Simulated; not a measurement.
# Ir4Rh: further runs on a relaxed guess, part 2 of 4

This session takes a relaxed cell of Ir4Rh and sets out to compute bands, density of states and charges, tighten the relaxation, compute its phonons and get its elastic tensor.

DFT PBE, scalar-relativistic, plane waves, PAW.

**3. Tight relaxation for the response runs, on the response runs' mesh and smearing**

The input, input.yaml:

```yaml
crystal:
  lattice:
    - [1.3655129683, 0.7883792798, 11.1492619114]
    - [-1.3655129683, 0.7883792798, 11.1492619114]
    - [0.0, -1.5767585597, 11.1492619114]
  atoms:
    - { symbol: Ir, position: [0.1000976494, 0.1000976494, 0.1000976494] }
    - { symbol: Ir, position: [0.7001272057, 0.7001272057, 0.7001272057] }
    - { symbol: Ir, position: [0.2998727943, 0.2998727943, 0.2998727943] }
    - { symbol: Ir, position: [0.8999023506, 0.8999023506, 0.8999023506] }
    - { symbol: Rh, position: [0.5, 0.5, 0.5] }
basis:
  ecutwfc: 420
kpoints:
  mp_grid: { grid: [18, 18, 18] }
hamiltonian:
  xc: pbe
scf:
  occupations: { method: fermi_dirac, width: 0.15 }
output:
  forces: true
  stress: true
  eigenvalues: true
relax:
  adjacent_minimum: "off"
  f_tol: 0.001
  max_steps: 60
  cell: { stress_tol: 0.01 }
```

Command:

```console
> dft run input.yaml --threads 4 --pin off --max-ram 8192MiB --backend cpu --events-out ev --progress --plain --runs-dir out
```

Output:

```text
Warning: RAYON_NUM_THREADS=4 ignored (pool sized by the plan → 4); use --threads N
basis.fft_grid_basis auto: the FFT boxes are laid along the combinations [[1, 0, -1], [0, 1, -1], [0, 0, 1]] of the cell's own vectors, 2.731, 2.731 and 11.260 Å long. The dense box has 20×20×80 points. Along the cell's own vectors, as sized, it would have 80×80×80, 16.00 times as many. Of the 12 symmetry operations that the crystal satisfies within crystal.symmetry.tolerance (time reversal apart; of a slab, those that keep its plane) the dense box along the cell's own vectors carries 12, and the one as laid loses 8 of those. basis.fft_grid_basis: typed keeps the cell's own vectors: state it where this run's energies or levels are differenced outside the engine with another run's, or held beside a run that keeps those vectors.
band count auto-derived: 52 (N_el = 85.0; filled up to band 43; 51 by the electrons, moments and atoms)
Engine: dft, x86_64-unknown-linux-gnu
Pseudopotentials: kind: paw
Pseudopotential: Ir, paw, valence charge 17, recommended cutoff 420 eV (normal), Ir.paw
Pseudopotential: Rh, paw, valence charge 17, recommended cutoff 420 eV (normal), Rh.paw
Functional definition: PBE
  parameter kappa = 0.804
  parameter beta = 0.06672455060314922
  exchange = pbe_x(kappa = kappa, mu = beta*pi^2/3)
  correlation = pbe_c(beta = beta)
Crystal: 5 atoms, lattice volume = 72.016 Å³
Basis set: ecut = 420 eV, 1411 PW (Γ), FFT grids on a1−a3, a2−a3, a3, exchange–correlation on 40×40×160 points (8 copies of the dense FFT grid, shifted against one another)
Bands: 52, of which v1, the nominal top of the filled ones, is band 43 counted from 1 (42 counted from 0)
Symmetry: 12 space group operations
Space group: R-3m (ITA 166), of the structure as read, at distance tolerance 4.2e-5 Å
k-points: 580 of 5832
Non-local potential: Ir, projectors of the file, l = 0: 3, l = 1: 2, l = 2: 2, l = 3: 1
Non-local potential: Rh, projectors of the file, l = 0: 3, l = 1: 2, l = 2: 2, l = 3: 1
PAW form: soft (Blöchl's): semilocal exchange-correlation on the pseudo side does not see the compensation charge
PAW one-centre angular grid: Ir, 590 points (default); XC on 64 Gauss nodes
PAW one-centre angular grid: Rh, 590 points (default); XC on 64 Gauss nodes
Initial density: superposition of atomic densities (neutral atoms: chi_scale 0, normalization atom), corrected by the library's trained network
Initial wavefunctions: pseudopotential atomic-orbital guess
Functional: x = pbe(κ = 0.804, μ = 0.2195149727645171), c = pbe(β = 0.06672455060314922)
SCF iter   1: F=—  HF=-54144.365138 eV  |F-HF|=—  |Δ(HF+E_count)|=         —  Δρ=6.56e-3  dr2=1.49e-1  ethr=1.77e-3  ⟨swp⟩=5.9  Hψ=98256  notcnv=0  defer=32
preconditioner: auto → Kerker (q_TF=auto, 2.805 Å⁻¹)  [metal: Δε(μ)=0.002 eV  Ē_g=7.348 eV  σ=0.150 eV  W_gap=0.00  n_scr=26 (ndim 8)  ℏωp=29.4 eV  f_vac=0.000  D(μ)=5.19/eV (n_scr^D=66)]
SCF iter   2: F=—  HF=-54144.368287 eV  |F-HF|=—  |Δ(HF+E_count)|=   3.15e-3  Δρ=3.35e-3  dr2=4.81e-2  ethr=1.75e-4  ⟨swp⟩=1.0  Hψ=34800  notcnv=0  defer=33
SCF iter   3: F=—  HF=-54144.368809 eV  |F-HF|=—  |Δ(HF+E_count)|=   5.22e-4  Δρ=4.73e-4  dr2=2.59e-3  ethr=5.66e-5  ⟨swp⟩=1.0  Hψ=30047  notcnv=0  defer=33
SCF iter   4: F=—  HF=-54144.368710 eV  |F-HF|=—  |Δ(HF+E_count)|=   9.88e-5  Δρ=1.72e-4  dr2=1.73e-4  ethr=3.05e-6  ⟨swp⟩=1.0  Hψ=30047  notcnv=0  defer=33
SCF iter   5: F=—  HF=-54144.368707 eV  |F-HF|=—  |Δ(HF+E_count)|=   2.92e-6  Δρ=4.93e-5  dr2=6.92e-6  ethr=2.03e-7  ⟨swp⟩=1.0  Hψ=30050  notcnv=0  defer=33
SCF iter   6: F=—  HF=-54144.368697 eV  |F-HF|=—  |Δ(HF+E_count)|=   1.02e-5  Δρ=1.42e-5  dr2=1.80e-7  ethr=8.14e-9  ⟨swp⟩=1.3  Hψ=30600  notcnv=0  defer=33
SCF iter   7: F=-54144.368697 eV  HF=-54144.368697 eV  |F-HF|=1.17e-8  |Δ(HF+E_count)|=   5.07e-9  Δρ=5.21e-6  dr2=1.66e-8  ethr=1.18e-10  ⟨swp⟩=5.2  Hψ=97924  notcnv=0
SCF 1 converged in 7 iterations: F = -54144.368697 eV  dr2 = 1.66e-8
relax step   1: F+E_penalty+E_count = -54144.36869659 eV  Δ(F+E_penalty+E_count) = +0.000e0 eV  max|allowed force component| = 1.002e-2 eV/Å  Δτ_max = 0.0000 Å  P = +0.746 GPa  Ω = 72.016 Å³  (7 SCF iters, dr2 threshold 1.00e-7 eV, accepted)
Crystal: 5 atoms, lattice volume = 72.482 Å³
Basis set: ecut = 420 eV, 1435 PW (Γ), FFT grids on a1−a3, a2−a3, a3, exchange–correlation on 40×40×160 points (8 copies of the dense FFT grid, shifted against one another)
Initial density: handed on by an earlier stage of this run
Initial wavefunctions: those handed on with the density
iter 1 solved again at ethr=6.49e-6 eV; its pass at ethr=3.10e-3 eV (dr2=5.51e-3 eV) is discarded
SCF iter   1: F=—  HF=-54144.367688 eV  |F-HF|=—  |Δ(HF+E_count)|=         —  Δρ=1.16e-3  dr2=5.52e-3  ethr=6.49e-6  ⟨swp⟩=1.1  Hψ=91148  notcnv=0
preconditioner: auto → Kerker (q_TF=auto, 2.802 Å⁻¹)  [metal: Δε(μ)=0.001 eV  Ē_g=7.286 eV  σ=0.150 eV  W_gap=0.00  n_scr=26 (ndim 8)  ℏωp=29.3 eV  f_vac=0.000  D(μ)=5.25/eV (n_scr^D=66)]
SCF iter   2: F=—  HF=-54144.367594 eV  |F-HF|=—  |Δ(HF+E_count)|=   9.36e-5  Δρ=5.41e-4  dr2=1.64e-3  ethr=6.49e-6  ⟨swp⟩=1.0  Hψ=30160  notcnv=0
SCF iter   3: F=—  HF=-54144.367556 eV  |F-HF|=—  |Δ(HF+E_count)|=   3.77e-5  Δρ=8.47e-5  dr2=7.50e-5  ethr=1.93e-6  ⟨swp⟩=1.0  Hψ=30160  notcnv=0
SCF iter   4: F=—  HF=-54144.367543 eV  |F-HF|=—  |Δ(HF+E_count)|=   1.31e-5  Δρ=2.51e-5  dr2=5.01e-6  ethr=8.82e-8  ⟨swp⟩=1.0  Hψ=30160  notcnv=0
iter 5 did not close the SCF: its close was put off for the readings that it lacked (scf_convergence_deferred on its scf_iter line)
SCF iter   5: F=-54144.367543 eV  HF=-54144.367543 eV  |F-HF|=4.65e-7  |Δ(HF+E_count)|=   1.41e-7  Δρ=9.06e-6  dr2=4.98e-7  ethr=5.90e-9  ⟨swp⟩=1.0  Hψ=30160  notcnv=0
SCF iter   6: F=-54144.367543 eV  HF=-54144.367543 eV  |F-HF|=4.55e-9  |Δ(HF+E_count)|=   2.06e-8  Δρ=2.50e-6  dr2=7.17e-9  ethr=5.86e-10  ⟨swp⟩=2.5  Hψ=88285  notcnv=0
SCF 2 converged in 6 iterations: F = -54144.367543 eV  dr2 = 7.17e-9
relax step   2: F+E_penalty+E_count = -54144.36754302 eV  Δ(F+E_penalty+E_count) = +1.154e-3 eV  max|allowed force component| = 1.761e-2 eV/Å  Δτ_max = 0.0006 Å  P = -1.347 GPa  Ω = 72.482 Å³  energy of the carried Pulay correction = -2.551e-4 eV  (6 SCF iters, dr2 threshold 5.00e-7 eV, rejected (line search))
Crystal: 5 atoms, lattice volume = 72.182 Å³
iter 1 solved again at ethr=2.69e-6 eV; its pass at ethr=3.10e-3 eV (dr2=2.28e-3 eV) is discarded
SCF iter   1: F=—  HF=-54144.369055 eV  |F-HF|=—  |Δ(HF+E_count)|=         —  Δρ=7.40e-4  dr2=2.25e-3  ethr=2.69e-6  ⟨swp⟩=1.0  Hψ=88820  notcnv=0
preconditioner: auto → Kerker (q_TF=auto, 2.804 Å⁻¹)  [metal: Δε(μ)=0.001 eV  Ē_g=7.324 eV  σ=0.150 eV  W_gap=0.00  n_scr=26 (ndim 8)  ℏωp=29.3 eV  f_vac=0.000  D(μ)=5.20/eV (n_scr^D=66)]
SCF iter   2: F=—  HF=-54144.369018 eV  |F-HF|=—  |Δ(HF+E_count)|=   3.72e-5  Δρ=3.48e-4  dr2=6.75e-4  ethr=2.65e-6  ⟨swp⟩=1.0  Hψ=30160  notcnv=0
SCF iter   3: F=—  HF=-54144.369002 eV  |F-HF|=—  |Δ(HF+E_count)|=   1.57e-5  Δρ=5.46e-5  dr2=3.09e-5  ethr=7.94e-7  ⟨swp⟩=1.0  Hψ=30160  notcnv=0
SCF iter   4: F=—  HF=-54144.368992 eV  |F-HF|=—  |Δ(HF+E_count)|=   9.77e-6  Δρ=1.67e-5  dr2=2.11e-6  ethr=3.64e-8  ⟨swp⟩=1.0  Hψ=30160  notcnv=0
SCF iter   5: F=—  HF=-54144.368993 eV  |F-HF|=—  |Δ(HF+E_count)|=   3.11e-7  Δρ=5.92e-6  dr2=2.07e-7  ethr=2.49e-9  ⟨swp⟩=1.0  Hψ=30160  notcnv=0
SCF iter   6: F=—  HF=-54144.368993 eV  |F-HF|=—  |Δ(HF+E_count)|=   8.82e-9  Δρ=1.56e-6  dr2=2.76e-9  ethr=2.44e-10  ⟨swp⟩=1.1  Hψ=30195  notcnv=0
SCF iter   7: F=—  HF=-54144.368993 eV  |F-HF|=—  |Δ(HF+E_count)|=  4.37e-11  Δρ=5.28e-7  dr2=3.57e-10  ethr=3.24e-12  ⟨swp⟩=2.2  Hψ=42856  notcnv=0
SCF iter   8: F=—  HF=-54144.368993 eV  |F-HF|=—  |Δ(HF+E_count)|=  7.28e-12  Δρ=2.16e-7  dr2=9.21e-11  ethr=1.00e-12  ⟨swp⟩=1.0  Hψ=30160  notcnv=0
SCF iter   9: F=—  HF=-54144.368993 eV  |F-HF|=—  |Δ(HF+E_count)|=  2.91e-11  Δρ=5.25e-8  dr2=6.90e-12  ethr=1.00e-12  ⟨swp⟩=1.0  Hψ=30160  notcnv=0
SCF iter  10: F=-54144.368993 eV  HF=-54144.368993 eV  |F-HF|=0.00e0  |Δ(HF+E_count)|=  7.28e-12  Δρ=1.02e-8  dr2=5.83e-14  ethr=1.00e-12  ⟨swp⟩=4.0  Hψ=106782  notcnv=0
SCF 3 converged in 10 iterations: F = -54144.368993 eV  dr2 = 5.83e-14
relax step   3: F+E_penalty+E_count = -54144.36899256 eV  Δ(F+E_penalty+E_count) = -2.960e-4 eV  max|allowed force component| = 1.321e-3 eV/Å  Δτ_max = 0.0004 Å  P = -0.007 GPa  Ω = 72.182 Å³  energy of the carried Pulay correction = -9.107e-5 eV  (10 SCF iters, accepted)
Crystal: 5 atoms, lattice volume = 72.181 Å³
iter 1 solved again at ethr=6.42e-11 eV; its pass at ethr=3.10e-3 eV (dr2=5.46e-8 eV) is discarded
SCF iter   1: F=—  HF=-54144.369002 eV  |F-HF|=—  |Δ(HF+E_count)|=         —  Δρ=6.10e-6  dr2=6.95e-8  ethr=6.42e-11  ⟨swp⟩=2.0  Hψ=113204  notcnv=0
preconditioner: auto → Kerker (q_TF=auto, 2.804 Å⁻¹)  [metal: Δε(μ)=0.000 eV  Ē_g=7.325 eV  σ=0.150 eV  W_gap=0.00  n_scr=26 (ndim 8)  ℏωp=29.3 eV  f_vac=0.000  D(μ)=5.20/eV (n_scr^D=66)]
SCF iter   2: F=—  HF=-54144.368993 eV  |F-HF|=—  |Δ(HF+E_count)|=   8.30e-6  Δρ=3.12e-6  dr2=2.42e-8  ethr=6.42e-11  ⟨swp⟩=1.0  Hψ=30160  notcnv=0
SCF iter   3: F=—  HF=-54144.368993 eV  |F-HF|=—  |Δ(HF+E_count)|=   1.14e-9  Δρ=4.62e-7  dr2=1.69e-9  ethr=2.85e-11  ⟨swp⟩=1.0  Hψ=30160  notcnv=0
SCF iter   4: F=—  HF=-54144.368993 eV  |F-HF|=—  |Δ(HF+E_count)|=  1.09e-10  Δρ=1.83e-7  dr2=1.10e-10  ethr=1.99e-12  ⟨swp⟩=1.0  Hψ=30160  notcnv=0
iter 5 did not close the SCF: its close was put off for the readings that it lacked (scf_convergence_deferred on its scf_iter line)
SCF iter   5: F=-54144.368993 eV  HF=-54144.368993 eV  |F-HF|=1.46e-11  |Δ(HF+E_count)|=  2.18e-11  Δρ=5.37e-8  dr2=1.29e-11  ethr=1.00e-12  ⟨swp⟩=1.0  Hψ=30160  notcnv=0
iter 6 did not close the SCF: its close was put off for the readings that it lacked (scf_convergence_deferred on its scf_iter line)
SCF iter   6: F=-54144.368993 eV  HF=-54144.368993 eV  |F-HF|=1.46e-11  |Δ(HF+E_count)|=  2.18e-11  Δρ=1.76e-8  dr2=4.07e-13  ethr=1.00e-12  ⟨swp⟩=1.0  Hψ=30160  notcnv=0
iter 7 did not close the SCF: its close was put off for the readings that it lacked (scf_convergence_deferred on its scf_iter line)
SCF iter   7: F=-54144.368993 eV  HF=-54144.368993 eV  |F-HF|=1.46e-11  |Δ(HF+E_count)|=    0.00e0  Δρ=5.85e-9  dr2=5.39e-14  ethr=1.00e-12  ⟨swp⟩=1.0  Hψ=30160  notcnv=0
iter 8 did not close the SCF: its close was put off for the readings that it lacked (scf_convergence_deferred on its scf_iter line)
SCF iter   8: F=-54144.368993 eV  HF=-54144.368993 eV  |F-HF|=1.46e-11  |Δ(HF+E_count)|=  7.28e-12  Δρ=1.21e-9  dr2=1.37e-15  ethr=1.00e-12  ⟨swp⟩=1.0  Hψ=30160  notcnv=0
SCF iter   9: F=-54144.368993 eV  HF=-54144.368993 eV  |F-HF|=7.28e-12  |Δ(HF+E_count)|=    0.00e0  Δρ=6.03e-10  dr2=4.91e-16  ethr=1.00e-12  ⟨swp⟩=1.0  Hψ=62640  notcnv=0
SCF 4 converged in 9 iterations: F = -54144.368993 eV  dr2 = 4.91e-16
relax step   4: F+E_penalty+E_count = -54144.36899345 eV  Δ(F+E_penalty+E_count) = -8.956e-7 eV  max|allowed force component| = 5.234e-4 eV/Å  Δτ_max = 0.0000 Å  P = -0.000 GPa  Ω = 72.181 Å³  energy of the carried Pulay correction = -9.028e-5 eV  (9 SCF iters, accepted)
Initial wavefunctions: pseudopotential atomic-orbital guess (no wavefunctions were taken with the density)
iter 1 solved again at ethr=5.69e-8 eV; its pass at ethr=3.10e-3 eV (dr2=4.84e-5 eV) is discarded
SCF iter   1: F=—  HF=-54144.369097 eV  |F-HF|=—  |Δ(HF+E_count)|=         —  Δρ=1.98e-5  dr2=1.32e-8  ethr=5.69e-8  ⟨swp⟩=3.3  Hψ=168098  notcnv=0
SCF iter   2: F=—  HF=-54144.369089 eV  |F-HF|=—  |Δ(HF+E_count)|=   7.18e-6  Δρ=1.01e-5  dr2=3.21e-9  ethr=1.56e-11  ⟨swp⟩=3.0  Hψ=65826  notcnv=0
SCF iter   3: F=—  HF=-54144.369089 eV  |F-HF|=—  |Δ(HF+E_count)|=   1.20e-7  Δρ=8.43e-7  dr2=1.44e-10  ethr=3.77e-12  ⟨swp⟩=2.6  Hψ=45266  notcnv=0
SCF iter   4: F=—  HF=-54144.369089 eV  |F-HF|=—  |Δ(HF+E_count)|=  6.84e-10  Δρ=1.13e-7  dr2=1.14e-11  ethr=1.00e-12  ⟨swp⟩=1.0  Hψ=30160  notcnv=0
SCF iter   5: F=—  HF=-54144.369089 eV  |F-HF|=—  |Δ(HF+E_count)|=  2.18e-11  Δρ=4.53e-8  dr2=2.41e-12  ethr=1.00e-12  ⟨swp⟩=1.0  Hψ=30160  notcnv=0
iter 6 did not close the SCF: its close was put off for the readings that it lacked (scf_convergence_deferred on its scf_iter line)
SCF iter   6: F=-54144.369089 eV  HF=-54144.369089 eV  |F-HF|=1.46e-11  |Δ(HF+E_count)|=    0.00e0  Δρ=6.88e-9  dr2=1.81e-13  ethr=1.00e-12  ⟨swp⟩=1.0  Hψ=30160  notcnv=0
iter 7 did not close the SCF: its close was put off for the readings that it lacked (scf_convergence_deferred on its scf_iter line)
SCF iter   7: F=-54144.369089 eV  HF=-54144.369089 eV  |F-HF|=1.46e-11  |Δ(HF+E_count)|=  7.28e-12  Δρ=3.21e-9  dr2=5.14e-14  ethr=1.00e-12  ⟨swp⟩=1.0  Hψ=30160  notcnv=0
iter 8 did not close the SCF: its close was put off for the readings that it lacked (scf_convergence_deferred on its scf_iter line)
SCF iter   8: F=-54144.369089 eV  HF=-54144.369089 eV  |F-HF|=7.28e-12  |Δ(HF+E_count)|=  3.64e-11  Δρ=5.89e-10  dr2=1.50e-15  ethr=1.00e-12  ⟨swp⟩=1.0  Hψ=30160  notcnv=0
iter 9 did not close the SCF: its close was put off for the readings that it lacked (scf_convergence_deferred on its scf_iter line)
SCF iter   9: F=-54144.369089 eV  HF=-54144.369089 eV  |F-HF|=7.28e-12  |Δ(HF+E_count)|=  7.28e-12  Δρ=2.37e-10  dr2=1.30e-16  ethr=1.00e-12  ⟨swp⟩=1.0  Hψ=30160  notcnv=0
SCF iter  10: F=-54144.369089 eV  HF=-54144.369089 eV  |F-HF|=0.00e0  |Δ(HF+E_count)|=  2.18e-11  Δρ=6.28e-11  dr2=2.10e-18  ethr=1.00e-12  ⟨swp⟩=1.0  Hψ=62671  notcnv=0
SCF 5 converged in 10 iterations: F = -54144.369089 eV  dr2 = 2.10e-18
relax step   5: F+E_penalty+E_count = -54144.36908947 eV  Δ(F+E_penalty+E_count) = -9.602e-5 eV  max|allowed force component| = 5.248e-4 eV/Å  Δτ_max = 0.0000 Å  P = -0.003 GPa  Ω = 72.181 Å³  stress off target by 2.76e-3 GPa  SCF on the basis re-selected at this cell (its energy is not comparable with the rows above)  (10 SCF iters)
basis re-selected at this cell: Δ(F+E_penalty+E_count) = -9.602e-5 eV, ΔP = -0.002 GPa vs the last step (what re-selecting the basis moved, of the pressure what is left beyond the Pulay correction that the steps carried, after the strain that the cell walked since its last selection, with what the two solves' SCF thresholds leave and, on support functions, any second-order correction that the steps lacked; it is no measure of the basis error at this ecutwfc). This SCF's stress stands 2.76e-3 GPa from its target on what of the cell is left free (relax.cell.stress_tol is 1.00e-2 GPa) and its largest allowed force component is 5.25e-4 eV/Å (relax.f_tol is 1.00e-3 eV/Å): within both
SCF converged after 10 iterations
Free energy (F): -54144.369089 eV
Harris-Foulkes:  -54144.369089 eV  (|F-HF|=0.00e0)
Internal energy: -54143.976463 eV  (E = F + TS)
E sigma→0 (E₀):  -54144.172776 eV
Entropy (-TS):   -0.392627 eV (-78.525 meV/atom)
Fermi energy:    24.310537 eV
--- Per-component energies (eV) ---
  E_band       = -472.827332
  E_kinetic    = 3062.084594
  E_local      = -5970.152130  (includes V_loc(G=0)·N_el)
  E_nonlocal   = 644.785531
  E_hartree    = 2233.174239
  E_xc         = -1292.919954
  E_vxc        = -1477.822261  (∫ρ·V_xc dr)
  E_paw        = -40480.169041  (= ΣΔE_a)
  E_vpaw       = -1198.072631  (= ΣTr[D̂ρ^β])
  E_aug_tail   = 0.001087  (compensation charges beyond the density's cutoff)
  E_ewald      = -12340.780789
  E_smearing   = -0.392627  (= −TS)
  E_closure    = -0.000000  (closes the sum)
  Σ components = -54144.369089   (vs F -54144.369089, Δ=0.00e0)
--- Forces (eV/Å), atoms counted from 1 ---
  atom   1  Ir     0.00000000    -0.00000000     0.00017444
  atom   2  Ir     0.00000000     0.00000000    -0.00052482
  atom   3  Ir     0.00000000    -0.00000000     0.00052482
  atom   4  Ir     0.00000000     0.00000000    -0.00017444
  atom   5  Rh     0.00000000     0.00000000     0.00000000
  max |Σ_I F_I| component: 5.39e-28 eV/Å
--- Stress (GPa, compression-positive) ---
       -0.002378       0.000000      -0.000000
        0.000000      -0.002378      -0.000000
       -0.000000      -0.000000      -0.002757
  P = ⅓ Tr σ = -0.0025 GPa (-0.025 kbar)
--- Band table (eV; the first three rows and the last of 580) ---
  k-point 0: bands = ["-68.4658", "-68.4374", "-68.3468", "-68.3462", "-54.5173", "-25.6173", "-25.3961", "-25.1395", "-25.0633", "-25.0633", "-25.0197", "-25.0162", "-25.0162", "-24.9330", "-24.9330", "-24.9299", "-24.9299", "-22.4355", "-22.1191", "-22.1191", "13.7787", "15.1110", "15.7928", "16.4931", "17.8233", "20.1707", "20.2351", "20.6248", "20.6248", "20.6939", "20.6939", "20.8264", "20.8264", "20.8800", "21.1036", "21.1036", "21.4526", "21.4526", "22.4668", "22.7095", "23.1064", "23.1064", "23.1974", "23.1974", "23.2313", "23.2313", "24.6539", "24.6539", "24.8053", "24.8053", "33.3939", "33.5563"]
  k-point 1: bands = ["-68.4644", "-68.4363", "-68.3457", "-68.3450", "-54.5155", "-25.6117", "-25.3941", "-25.1446", "-25.0787", "-25.0683", "-25.0291", "-25.0229", "-25.0202", "-24.9479", "-24.9462", "-24.9371", "-24.9336", "-22.4339", "-22.1335", "-22.1226", "13.8986", "15.2228", "15.9095", "16.6086", "17.9102", "20.0572", "20.1353", "20.5276", "20.6354", "20.7182", "20.7575", "20.7718", "20.8781", "20.9192", "21.1783", "21.1923", "21.4515", "21.5224", "22.1226", "22.3573", "22.8060", "22.8594", "23.1602", "23.2371", "23.4788", "23.4826", "24.4460", "24.9676", "24.9708", "25.2987", "33.3330", "33.6311"]
  k-point 2: bands = ["-68.4602", "-68.4333", "-68.3424", "-68.3418", "-54.5102", "-25.5958", "-25.3898", "-25.1673", "-25.1197", "-25.0827", "-25.0603", "-25.0381", "-25.0318", "-24.9970", "-24.9794", "-24.9486", "-24.9440", "-22.4292", "-22.1749", "-22.1326", "14.2478", "15.5410", "16.2403", "16.9373", "18.1488", "19.7442", "19.9464", "20.2633", "20.4429", "20.5959", "20.9311", "20.9746", "20.9913", "21.1923", "21.2439", "21.4147", "21.4402", "21.5009", "21.7025", "21.7235", "22.4881", "22.6960", "22.9724", "23.2733", "23.7526", "23.8158", "24.1620", "25.1306", "25.7664", "26.1510", "33.1965", "33.8170"]
  k-point 579: bands = ["-68.4658", "-68.4374", "-68.3468", "-68.3462", "-54.5173", "-25.6200", "-25.3863", "-25.1551", "-25.0633", "-25.0633", "-25.0162", "-25.0162", "-25.0111", "-24.9333", "-24.9333", "-24.9297", "-24.9297", "-22.4356", "-22.1191", "-22.1191", "13.9154", "14.6702", "16.2363", "16.3965", "17.8735", "20.3697", "20.5741", "20.5830", "20.5830", "20.7259", "20.7773", "20.7773", "20.9168", "20.9168", "20.9619", "20.9737", "20.9737", "21.3966", "21.3966", "23.1099", "23.1099", "23.1527", "23.1527", "23.7183", "23.7183", "23.9180", "23.9180", "23.9397", "25.1523", "25.1523", "31.6719", "36.4578"]
--- Relaxed structure (4 steps of the walk, 3 accepted, 1 SCFs on fresh bases) ---
  F+E_penalty+E_count = -54144.36908947 eV   max|allowed force component| = 5.248e-4 eV/Å   (the final SCF, on the basis selected at the relaxed cell)
  cell:  # Å, volume = 72.1806 Å³
    - [1.3665701964293493, 0.788989670758326, 11.157482182026747]
    - [-1.3665701964293493, 0.788989670758326, 11.157482182026747]
    - [1.93416010165632e-33, -1.5779793415666894, 11.15748218202321]
  atoms:
    - { symbol: Ir, position: [0.10009626425880051, 0.10009626425880051, 0.1000962642588005] }
    - { symbol: Ir, position: [0.7001137082359045, 0.7001137082359045, 0.7001137082359045] }
    - { symbol: Ir, position: [0.2998862917640955, 0.2998862917640955, 0.2998862917640955] }
    - { symbol: Ir, position: [0.8999037357411995, 0.8999037357411995, 0.8999037357411995] }
    - { symbol: Rh, position: [0.5, 0.5, 0.5] }
```

It took 87 s on 4 threads of Intel Xeon 6975P-C (Granite Rapids), shared host; peak memory 1.7 GiB.

The steps of the relaxation:

```csv
step,energy from step 1 (eV/cell),largest force component (eV/Å),pressure (GPa),volume (Å³)
1,0.0000,0.0100,0.75,72.02
2,0.0012,0.0176,-1.35,72.48
3,-0.0003,0.0013,-0.01,72.18
4,-0.0003,0.0005,0.00,72.18
5,-0.0004,0.0005,0.00,72.18
```

Step 1 is the start. Step 5 repeats the geometry before it on a plane-wave basis chosen anew for that cell, so its energy need not be comparable with the rows above. Step 2 was tried and not accepted.

Lengths and angles in the start's conventional setting:

|  | before | after | change |
| --- | --- | --- | --- |
| a (Å) | 2.731 | 2.733 | +0.1 % |
| b (Å) | 2.731 | 2.733 | +0.1 % |
| c (Å) | 33.448 | 33.472 | +0.1 % |
| volume (Å³/atom) | 14.40 | 14.44 | +0.2 % |
| shortest distance (Å) | 2.728 | 2.730 | +0.1 % |
| space group (0.01 Å) | R-3m | R-3m | same |

Forces and stress were held to the start's 12 operations: a distortion of lower symmetry was not tested.

[end of part 2 of 4]
